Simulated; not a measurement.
**BaSrTi2O6: band edges up the ladder**

Aim: the gap, band edges and levels at named points of BaSrTi2O6.

Computed with an electronic-structure code (DFT PBEsol, scalar-relativistic, plane waves, PAW, unless a step's input says otherwise).

That is the level of the relaxation; later steps name their own.

**1. The structure to begin with**

It takes space group P4/mmm (No. 123, tetragonal). Conventional cell: a = 5.594 Å, b = 5.594 Å, c = 3.956 Å, α = 90.00°, β = 90.00°, γ = 90.00°. Sr (site symmetry 4/mmm) has 12 O at 2.80 Å as nearest neighbours. Around Ba (site symmetry 4/mmm) lie 12 O at 2.80 Å. Ti (site symmetry mmm) is surrounded by 6 O at 1.98 Å. O (site symmetry m2m) has 2 Ti at 1.98 Å and 2 Sr at 2.80 Å and 2 Ba at 2.80 Å as nearest neighbours. O (site symmetry mmm) has 2 Ti at 1.98 Å and 2 Sr at 2.80 Å and 2 Ba at 2.80 Å as nearest neighbours.

Coordinates:

```cif
data_structure
_symmetry_space_group_name_H-M 'P4/mmm'
_symmetry_Int_Tables_number 123
_cell_length_a 5.5941
_cell_length_b 5.5941
_cell_length_c 3.9556
_cell_angle_alpha 90.000
_cell_angle_beta 90.000
_cell_angle_gamma 90.000
_cell_volume 123.79
loop_
_atom_site_label
_atom_site_type_symbol
_atom_site_symmetry_multiplicity
_atom_site_Wyckoff_symbol
_atom_site_fract_x
_atom_site_fract_y
_atom_site_fract_z
_atom_site_occupancy
Sr1 Sr 1 b 0.00000 0.00000 0.50000 1
Ba1 Ba 1 d 0.50000 0.50000 0.50000 1
Ti1 Ti 2 f 0.00000 0.50000 0.00000 1
O1 O 4 j 0.25000 0.75000 0.00000 1
O2 O 2 e 0.00000 0.50000 0.50000 1
```

**2. Quick check of gap, pressure and forces**

input.yaml reads:

```yaml
crystal:
  lattice:
    - [-3.95564, 3.95564, 3.95564]
    - [3.95564, -3.95564, 3.95564]
    - [3.95564, 3.95564, -3.95564]
  atoms:
    - { symbol: Sr, position: [0.5, 0.5, 0.5] }
    - { symbol: Sr, position: [0.0, 0.0, 0.5] }
    - { symbol: Ba, position: [0.0, 0.5, 0.0] }
    - { symbol: Ba, position: [0.5, 0.0, 0.0] }
    - { symbol: Ti, position: [0.0, 0.0, 0.0] }
    - { symbol: Ti, position: [0.5, 0.5, 0.0] }
    - { symbol: Ti, position: [0.5, 0.0, 0.5] }
    - { symbol: Ti, position: [0.0, 0.5, 0.5] }
    - { symbol: O, position: [0.0, 0.25, 0.25] }
    - { symbol: O, position: [0.5, 0.75, 0.25] }
    - { symbol: O, position: [0.5, 0.25, 0.75] }
    - { symbol: O, position: [0.0, 0.75, 0.75] }
    - { symbol: O, position: [0.25, 0.0, 0.25] }
    - { symbol: O, position: [0.75, 0.5, 0.25] }
    - { symbol: O, position: [0.75, 0.0, 0.75] }
    - { symbol: O, position: [0.25, 0.5, 0.75] }
    - { symbol: O, position: [0.25, 0.25, 0.0] }
    - { symbol: O, position: [0.75, 0.75, 0.0] }
    - { symbol: O, position: [0.75, 0.25, 0.5] }
    - { symbol: O, position: [0.25, 0.75, 0.5] }
basis:
  ecutwfc: 420
kpoints:
  mp_grid: { grid: [4, 4, 4] }
hamiltonian:
  xc: pbesol
scf:
  occupations: { method: gaussian, width: 0.1 }
output:
  forces: true
  stress: true
  eigenvalues: true
```

Command:

```bash
dft run input.yaml --threads 4 --pin off --max-ram 10240MiB --backend cpu --events-out ev --progress --plain --runs-dir out
```

Output, cut to the lines that bear on the results:

```text
[...]
SCF converged after 7 iterations
Free energy (F): -35369.260122 eV
[...]
E sigma→0 (E₀):  -35369.260122 eV
Fermi energy:    10.892197 eV
[...]
--- Forces (eV/Å), atoms counted from 1 ---
  atom   1  Sr     0.00000000     0.00000000     0.00000000
  atom   2  Sr     0.00000000     0.00000000    -0.00000000
  atom   3  Ba    -0.00000000     0.00000000    -0.00000000
  atom   4  Ba    -0.00000000     0.00000000    -0.00000000
  atom   5  Ti     0.00000000    -0.00000000    -0.00000000
  atom   6  Ti     0.00000000    -0.00000000    -0.00000000
  atom   7  Ti     0.00000000     0.00000000     0.00000000
  atom   8  Ti     0.00000000     0.00000000     0.00000000
[...]
--- Stress (GPa, compression-positive) ---
       -3.140318      -0.000000       0.000000
        0.000000      -3.140318       0.000000
        0.000000       0.000000      -3.179717
  P = ⅓ Tr σ = -3.1535 GPa (-31.535 kbar)
--- Band table (eV; the first three rows and the last of 13) ---
[...]
```

It took 8.2 s on 4 threads of Intel Xeon at 2.70GHz, shared host; peak memory 1.1 GiB.

The probe gives pressure -3.2 GPa, largest force 0.33 eV/Å, gap on this mesh 1.80 eV. By this gap the next run takes a mesh of 6×6×6 and a smearing of 0.02 eV.

**3. Relaxing cell and atoms**

input.yaml, as its differences from that of step 2:

```diff
@@ -29,3 +29,3 @@
 kpoints:
-  mp_grid: { grid: [4, 4, 4] }
+  mp_grid: { grid: [6, 6, 6] }
 hamiltonian:
@@ -33,3 +33,3 @@
 scf:
-  occupations: { method: gaussian, width: 0.1 }
+  occupations: { method: gaussian, width: 0.02 }
 output:
@@ -38 +38,10 @@
   eigenvalues: true
+  write_density: true
+  write_potential: true
+  elf: true
+  volumetric_format: npy
+relax:
+  adjacent_minimum: "off"
+  f_tol: 0.005
+  max_steps: 80
+  cell: { stress_tol: 0.05 }
```

Command:

```bash
dft run input.yaml --threads 4 --pin off --max-ram 10240MiB --backend cpu --events-out ev --progress --plain --runs-dir out
```

Output:

```text
Warning: RAYON_NUM_THREADS=4 ignored (pool sized by the plan → 4); use --threads N
Engine: dft, x86_64-unknown-linux-gnu
Pseudopotentials: kind: paw
Pseudopotential: Sr, paw, valence charge 10, recommended cutoff 420 eV (normal), Sr.paw
Pseudopotential: Ba, paw, valence charge 10, recommended cutoff 420 eV (normal), Ba.paw
Pseudopotential: Ti, paw, valence charge 12, recommended cutoff 420 eV (normal), Ti.paw
Pseudopotential: O, paw, valence charge 6, recommended cutoff 420 eV (normal), O.paw
Functional definition: PBEsol
  exchange = pbesol_x
  correlation = pbesol_c
Crystal: 20 atoms, lattice volume = 247.577 Å³
Basis set: ecut = 420 eV, 4897 PW (Γ), exchange–correlation on 96×96×96 points (8 copies of the dense FFT grid, shifted against one another)
Bands: 100, of which v1, the nominal top of the filled ones, is band 80 counted from 1 (79 counted from 0)
Symmetry: 32 space group operations
Space group: P4/mmm (ITA 123), of the structure as read, at distance tolerance 6.3e-5 Å
k-points: 30 of 216
Non-local potential: Sr, projectors of the file, l = 0: 3, l = 1: 2, l = 2: 2
Non-local potential: Ba, projectors of the file, l = 0: 3, l = 1: 2, l = 2: 2, l = 3: 2
Non-local potential: Ti, projectors of the file, l = 0: 3, l = 1: 2, l = 2: 3, l = 3: 1
Non-local potential: O, projectors of the file, l = 0: 2, l = 1: 2, l = 2: 1
PAW form: soft (Blöchl's): semilocal exchange-correlation on the pseudo side does not see the compensation charge
PAW frozen core: Sr, regenerated for the run's functional, and the local potential with it (the file was generated under x = pbe(κ = 0.804, μ = 0.2195149727645171), c = pbe(β = 0.06672455060314922))
PAW frozen core: Ba, regenerated for the run's functional, and the local potential with it (the file was generated under x = pbe(κ = 0.804, μ = 0.2195149727645171), c = pbe(β = 0.06672455060314922))
PAW frozen core: Ti, regenerated for the run's functional, and the local potential with it (the file was generated under x = pbe(κ = 0.804, μ = 0.2195149727645171), c = pbe(β = 0.06672455060314922))
PAW frozen core: O, regenerated for the run's functional, and the local potential with it (the file was generated under x = pbe(κ = 0.804, μ = 0.2195149727645171), c = pbe(β = 0.06672455060314922))
PAW one-centre angular grid: Sr, 110 points (default); XC on 64 Gauss nodes
PAW one-centre angular grid: Ba, 194 points (default); XC on 64 Gauss nodes
PAW one-centre angular grid: Ti, 590 points (default); XC on 64 Gauss nodes
PAW one-centre angular grid: O, 110 points (default); XC on 64 Gauss nodes
Initial density: superposition of atomic densities (neutral atoms: chi_scale 0, normalization atom), corrected by the library's trained network
Initial wavefunctions: pseudopotential atomic-orbital guess
Functional: x = pbesol(κ = 0.804, μ = 0.12345679012345678), c = pbesol(β = 0.046)
SCF iter   1: F=—  HF=-35369.391533 eV  |F-HF|=—  |Δ(HF+E_count)|=         —  Δρ=1.71e-2  dr2=6.21e-1  ethr=1.77e-3  ⟨swp⟩=6.4  Hψ=12935  notcnv=0  defer=54
preconditioner: auto → Resta (q_TF=auto, 2.537 Å⁻¹)  ε∞=5.9  [insulator: Δε(μ)=1.605 eV  Ē_g=11.870 eV  σ=0.020 eV  W_gap=1.00  n_scr=78 (ndim 8)  ℏωp=26.3 eV  f_vac=0.000  D(μ)=0.00/eV (n_scr^D=0)  ε∞_Penn≈5.9]
SCF iter   2: F=—  HF=-35369.267621 eV  |F-HF|=—  |Δ(HF+E_count)|=   1.24e-1  Δρ=4.21e-3  dr2=5.09e-2  ethr=3.88e-4  ⟨swp⟩=2.0  Hψ=4720  notcnv=0  defer=382
SCF iter   3: F=—  HF=-35369.260635 eV  |F-HF|=—  |Δ(HF+E_count)|=   6.99e-3  Δρ=1.34e-3  dr2=4.81e-3  ethr=3.18e-5  ⟨swp⟩=2.1  Hψ=3915  notcnv=0  defer=382
SCF iter   4: F=—  HF=-35369.260123 eV  |F-HF|=—  |Δ(HF+E_count)|=   5.12e-4  Δρ=1.20e-4  dr2=2.60e-5  ethr=3.01e-6  ⟨swp⟩=2.0  Hψ=4244  notcnv=0  defer=382
SCF iter   5: F=—  HF=-35369.259759 eV  |F-HF|=—  |Δ(HF+E_count)|=   3.64e-4  Δρ=2.63e-5  dr2=1.52e-6  ethr=1.62e-8  ⟨swp⟩=2.0  Hψ=4877  notcnv=0  defer=382
SCF iter   6: F=-35369.259760 eV  HF=-35369.259760 eV  |F-HF|=2.65e-8  |Δ(HF+E_count)|=   1.12e-6  Δρ=5.95e-6  dr2=9.54e-8  ethr=6.25e-11  ⟨swp⟩=18.4  Hψ=30485  notcnv=0
SCF 1 converged in 6 iterations: F = -35369.259760 eV  dr2 = 9.54e-8
relax step   1: F+E_penalty+E_count = -35369.25976015 eV  Δ(F+E_penalty+E_count) = +0.000e0 eV  max|allowed force component| = 3.298e-1 eV/Å  Δτ_max = 0.0000 Å  P = -3.154 GPa  Ω = 247.577 Å³  (6 SCF iters, dr2 threshold 1.00e-7 eV, accepted)
[... from here on, the SCF cycles and remarks between the steps are left out ...]
relax step   2: F+E_penalty+E_count = -35369.34473168 eV  Δ(F+E_penalty+E_count) = -8.497e-2 eV  max|allowed force component| = 2.107e-1 eV/Å  Δτ_max = 0.0455 Å  P = -0.077 GPa  Ω = 243.144 Å³  energy of the carried Pulay correction = +1.694e-2 eV  (6 SCF iters, dr2 threshold 2.00e-6 eV, accepted)
relax step   3: F+E_penalty+E_count = -35369.35917912 eV  Δ(F+E_penalty+E_count) = -1.445e-2 eV  max|allowed force component| = 3.394e-3 eV/Å  Δτ_max = 0.0172 Å  P = +0.010 GPa  Ω = 243.120 Å³  energy of the carried Pulay correction = +1.704e-2 eV  (6 SCF iters, dr2 threshold 2.00e-6 eV, accepted)
relax step   4: F+E_penalty+E_count = -35369.35916719 eV  Δ(F+E_penalty+E_count) = +1.192e-5 eV  max|allowed force component| = 3.317e-4 eV/Å  Δτ_max = 0.0003 Å  P = +0.001 GPa  Ω = 243.130 Å³  energy of the carried Pulay correction = +1.700e-2 eV  (6 SCF iters, accepted)
relax step   5: F+E_penalty+E_count = -35369.34384859 eV  Δ(F+E_penalty+E_count) = +1.532e-2 eV  max|allowed force component| = 1.777e-4 eV/Å  Δτ_max = 0.0000 Å  P = -0.112 GPa  Ω = 243.130 Å³  stress off target by 1.64e-1 GPa  SCF on the basis re-selected at this cell (its energy is not comparable with the rows above)  (6 SCF iters)
relax step   6: F+E_penalty+E_count = -35369.34443377 eV  Δ(F+E_penalty+E_count) = -5.852e-4 eV  max|allowed force component| = 8.268e-4 eV/Å  Δτ_max = 0.0000 Å  P = -0.008 GPa  Ω = 242.995 Å³  energy of the carried Pulay correction = +5.215e-4 eV  (6 SCF iters, accepted)
relax step   7: F+E_penalty+E_count = -35369.34397915 eV  Δ(F+E_penalty+E_count) = +4.546e-4 eV  max|allowed force component| = 8.249e-4 eV/Å  Δτ_max = 0.0000 Å  P = -0.010 GPa  Ω = 242.995 Å³  stress off target by 1.51e-2 GPa  SCF on the basis re-selected at this cell (its energy is not comparable with the rows above)  (8 SCF iters)
basis re-selected at this cell: Δ(F+E_penalty+E_count) = +4.546e-4 eV, ΔP = -0.002 GPa vs the last step (what re-selecting the basis moved, of the pressure what is left beyond the Pulay correction that the steps carried, after the strain that the cell walked since its last selection, with what the two solves' SCF thresholds leave and, on support functions, any second-order correction that the steps lacked; it is no measure of the basis error at this ecutwfc). This SCF's stress stands 1.51e-2 GPa from its target on what of the cell is left free (relax.cell.stress_tol is 5.00e-2 GPa) and its largest allowed force component is 8.25e-4 eV/Å (relax.f_tol is 5.00e-3 eV/Å): within both
SCF converged after 8 iterations
Free energy (F): -35369.343979 eV
Harris-Foulkes:  -35369.343979 eV  (|F-HF|=7.28e-12)
Internal energy: -35369.343979 eV  (E = F + TS)
E sigma→0 (E₀):  -35369.343979 eV
Fermi energy:    11.176030 eV
--- Per-component energies (eV) ---
  E_band       = -662.262519
  E_kinetic    = 4030.716359
  E_local      = -8862.591188  (includes V_loc(G=0)·N_el)
  E_nonlocal   = 1116.941431
  E_hartree    = 3263.615223
  E_xc         = -1955.617827
  E_vxc        = -2225.671667  (∫ρ·V_xc dr)
  E_paw        = -21476.094489  (= ΣΔE_a)
  E_vpaw       = -1248.917585  (= ΣTr[D̂ρ^β])
  E_aug_tail   = 0.029686  (compensation charges beyond the density's cutoff)
  E_ewald      = -11487.895726
  E_core_change = 1.552553  (= ΣΔE_core)
  E_smearing   = -0.000000  (= −TS)
  E_closure    = 0.000000  (closes the sum)
  Σ components = -35369.343979   (vs F -35369.343979, Δ=0.00e0)
--- Forces (eV/Å), atoms counted from 1 ---
  atom   1  Sr     0.00000000     0.00000000     0.00000000
  atom   2  Sr     0.00000000     0.00000000    -0.00000000
  atom   3  Ba    -0.00000000     0.00000000     0.00000000
  atom   4  Ba    -0.00000000     0.00000000    -0.00000000
  atom   5  Ti     0.00000000    -0.00000000     0.00000000
  atom   6  Ti     0.00000000    -0.00000000     0.00000000
  atom   7  Ti     0.00000000     0.00000000    -0.00000000
  atom   8  Ti     0.00000000     0.00000000     0.00000000
  atom   9  O     -0.00000000     0.00082487    -0.00000000
  atom  10  O      0.00000000     0.00082487    -0.00000000
  atom  11  O     -0.00000000    -0.00082487    -0.00000000
  atom  12  O     -0.00000000    -0.00082487    -0.00000000
  atom  13  O      0.00082487    -0.00000000     0.00000000
  atom  14  O      0.00082487     0.00000000     0.00000000
  atom  15  O     -0.00082487     0.00000000     0.00000000
  atom  16  O     -0.00082487    -0.00000000     0.00000000
  atom  17  O      0.00000000     0.00000000     0.00000000
  atom  18  O      0.00000000     0.00000000     0.00000000
  atom  19  O      0.00000000     0.00000000     0.00000000
  atom  20  O      0.00000000    -0.00000000     0.00000000
  max |Σ_I F_I| component: 8.67e-19 eV/Å
--- Stress (GPa, compression-positive) ---
       -0.007380       0.000000      -0.000000
        0.000000      -0.007380       0.000000
       -0.000000       0.000000      -0.015058
  P = ⅓ Tr σ = -0.0099 GPa (-0.099 kbar)
--- Band table (eV; the first three rows and the last of 30) ---
  k-point 0: bands = ["-45.8687", "-45.8663", "-45.8663", "-45.8663", "-22.3022", "-22.3022", "-22.3001", "-22.2996", "-22.2996", "-22.2989", "-22.2375", "-22.2360", "-22.2360", "-22.2319", "-22.2316", "-22.2291", "-22.2174", "-22.1965", "-14.2012", "-14.0692", "-6.8263", "-6.3476", "-6.3318", "-6.3318", "-6.1734", "-6.0211", "-6.0211", "-6.0149", "-6.0149", "-5.9979", "-5.9860", "-5.8315", "-4.2012", "-4.0435", "-4.0435", "-4.0161", "-4.0161", "-3.8359", "0.4105", "0.4534", "0.4534", "0.7070", "0.7070", "0.7077", "5.6130", "5.7830", "5.7830", "5.7860", "5.8206", "6.0047", "6.1806", "6.1806", "6.1980", "7.3246", "7.4166", "7.4166", "7.4196", "7.4196", "7.4776", "7.6569", "7.6569", "7.7268", "8.4935", "8.5458", "8.6056", "8.6465", "9.0591", "9.0591", "9.0761", "9.0761", "9.0797", "9.1247", "9.1247", "9.5034", "10.0339", "10.0784", "10.0784", "10.1720", "10.1903", "10.2131", "12.0898", "12.0927", "12.0927", "14.0252", "14.0252", "14.0299", "14.0299", "14.0311", "14.0513", "14.4614", "14.4662", "14.4878", "14.5699", "14.5767", "15.4403", "15.4757", "15.5032", "15.5032", "15.5159", "17.0093"]
[... 3 lines left out ...]
--- Relaxed structure (5 steps of the walk, 5 accepted, 2 SCFs on fresh bases) ---
  F+E_penalty+E_count = -35369.34397915 eV   max|allowed force component| = 8.249e-4 eV/Å   (the final SCF, on the basis selected at the relaxed cell)
  cell:  # Å, volume = 242.9953 Å³
    - [-3.9327099030989174, 3.9327099030989174, 3.92784189717124]
    - [3.9327099030989174, -3.9327099030989174, 3.92784189717124]
    - [3.9327099030989174, 3.9327099030989174, -3.92784189717124]
  atoms:
    - { symbol: Sr, position: [0.49999999999999994, 0.49999999999999994, 0.49999999999999994] }
    - { symbol: Sr, position: [0.0, 0.0, 0.49999999999999994] }
    - { symbol: Ba, position: [0.0, 0.49999999999999994, 0.0] }
    - { symbol: Ba, position: [0.49999999999999994, 0.0, 0.0] }
    - { symbol: Ti, position: [-1.2274100604259413e-34, 1.3704510173899305e-21, 1.3704510173897872e-21] }
    - { symbol: Ti, position: [0.49999999999999994, 0.49999999999999994, 1.3704510173897752e-21] }
    - { symbol: Ti, position: [0.49999999999999994, 1.3704510173899063e-21, 0.49999999999999994] }
    - { symbol: Ti, position: [2.0405863686455203e-34, 0.49999999999999994, 0.49999999999999994] }
    - { symbol: O, position: [0.003605637698027086, 0.24999999999999997, 0.2536056376980271] }
    - { symbol: O, position: [0.503605637698027, 0.75, 0.2536056376980271] }
    - { symbol: O, position: [0.4963943623019729, 0.25, 0.7463943623019729] }
    - { symbol: O, position: [-0.003605637698027086, 0.75, 0.7463943623019729] }
    - { symbol: O, position: [0.24999999999999997, 0.003605637698027086, 0.2536056376980271] }
    - { symbol: O, position: [0.75, 0.503605637698027, 0.2536056376980271] }
    - { symbol: O, position: [0.75, -0.003605637698027086, 0.7463943623019729] }
    - { symbol: O, position: [0.25, 0.4963943623019729, 0.7463943623019729] }
    - { symbol: O, position: [0.24999999999999997, 0.24999999999999997, 1.370451017389779e-21] }
    - { symbol: O, position: [0.75, 0.75, 1.3704510173897547e-21] }
    - { symbol: O, position: [0.7499999999999999, 0.24999999999999994, 0.4999999999999999] }
    - { symbol: O, position: [0.24999999999999994, 0.7499999999999999, 0.4999999999999999] }
```

Run time: 2.3 min. Hardware: 4 threads of Intel Xeon at 2.70GHz, shared host; peak memory 1.3 GiB.

The steps of the relaxation:

| step | energy from step 1 (eV/cell) | largest force component (eV/Å) | pressure (GPa) | volume (Å³) |
| --- | --- | --- | --- | --- |
| 1 | 0.0000 | 0.3298 | -3.15 | 247.58 |
| 2 | -0.0850 | 0.2107 | -0.08 | 243.14 |
| 3 | -0.0994 | 0.0034 | 0.01 | 243.12 |
| 4 | -0.0994 | 0.0003 | 0.00 | 243.13 |
| 5 | -0.0841 | 0.0002 | -0.11 | 243.13 |
| 6 | -0.0847 | 0.0008 | -0.01 | 243.00 |
| 7 | -0.0842 | 0.0008 | -0.01 | 243.00 |

Step 1 is the start. Steps 5, 7 each repeat the geometry before them on a plane-wave basis chosen anew, so the energy can jump there without any move.

|  | before | after | change |
| --- | --- | --- | --- |
| a (Å) | 6.851 | 6.809 | -0.6 % |
| b (Å) | 6.851 | 6.809 | -0.6 % |
| c (Å) | 6.851 | 6.809 | -0.6 % |
| α (°) | 109.47 | 109.44 | 0.0 % |
| β (°) | 109.47 | 109.44 | 0.0 % |
| γ (°) | 109.47 | 109.54 | +0.1 % |
| volume (Å³/atom) | 12.38 | 12.15 | -1.9 % |
| shortest distance (Å) | 1.978 | 1.964 | -0.7 % |
| space group (0.01 Å) | P4/mmm | P4/mmm | same |

The run keeps the 32 symmetry operations of the start, so it could not have lowered the symmetry.

Density in a lattice plane of the grid's cell (edges 6.81 and 6.81 Å, at 0.000 of the third edge), which holds Sr and Ba and Ti and O.

Ten even steps from ' ' (0.04 e/Å³) to '@' (10.00 e/Å³):
```
##==..            ....    ....            ..==##
::..                ........                ..::
                                    ......      
                                  ::====::      
                                ::++##++::      
                                ::==++--..      
                                ......          
..::..                  ::::..                ..
::::::..            ..++####==..            ..::
..::::..            --%%@@%%--            ..::::
::::..            ..==####++..            ..::::
....                ..::::                  ..::
            ......                              
        ..--++==::                              
        ::++##++::                              
        ::====::                                
        ......                                  
::::..                ........                ..
####==..            ....    ....            ..==
@@%%--            ....      ....            --%%
```
Columns run along the first of these edges and rows up along the second, over one cell in 24 and 20 even steps from the bottom left corner. Atoms in the plane (fractional): Sr at (0.00, 0.50), Ba at (0.50, 0.00), Ti at (1.00, 0.00), Ti at (0.50, 0.50), O at (0.25, 0.25), O at (0.75, 0.75).

ELF in the same plane.

Ten even steps from '0' (0.00) to '9' (0.87):
```
464100038971159940011375
531000038998898412553256
000000016899973148998411
000000001344211489789831
000000000000003896369841
011100000000003897789610
788620000000011489986114
999950000003675236631179
459960000046457311101798
039940000263036200004993
489710111375464000006995
997113663257630000005999
741168998411000000002688
001698779830000000000111
014896369830000000000000
013898798411244310000000
011489984137999861000000
565235521489889983000013
457311004995117983000146
037300027960006972000373
```
Columns run along the first of these edges and rows up along the second, over one cell in 24 and 20 even steps from the bottom left corner. Atoms in the plane (fractional): Sr at (0.00, 0.50), Ba at (0.50, 0.00), Ti at (1.00, 0.00), Ti at (0.50, 0.50), O at (0.25, 0.25), O at (0.75, 0.75).

Both are smooth fields of the valence electrons: close to the nuclei they are not physical.

Outside the cores ELF peaks at 0.83 in the shell around O, 0.6 Å from O.

(Continued in part 2 of 2.)
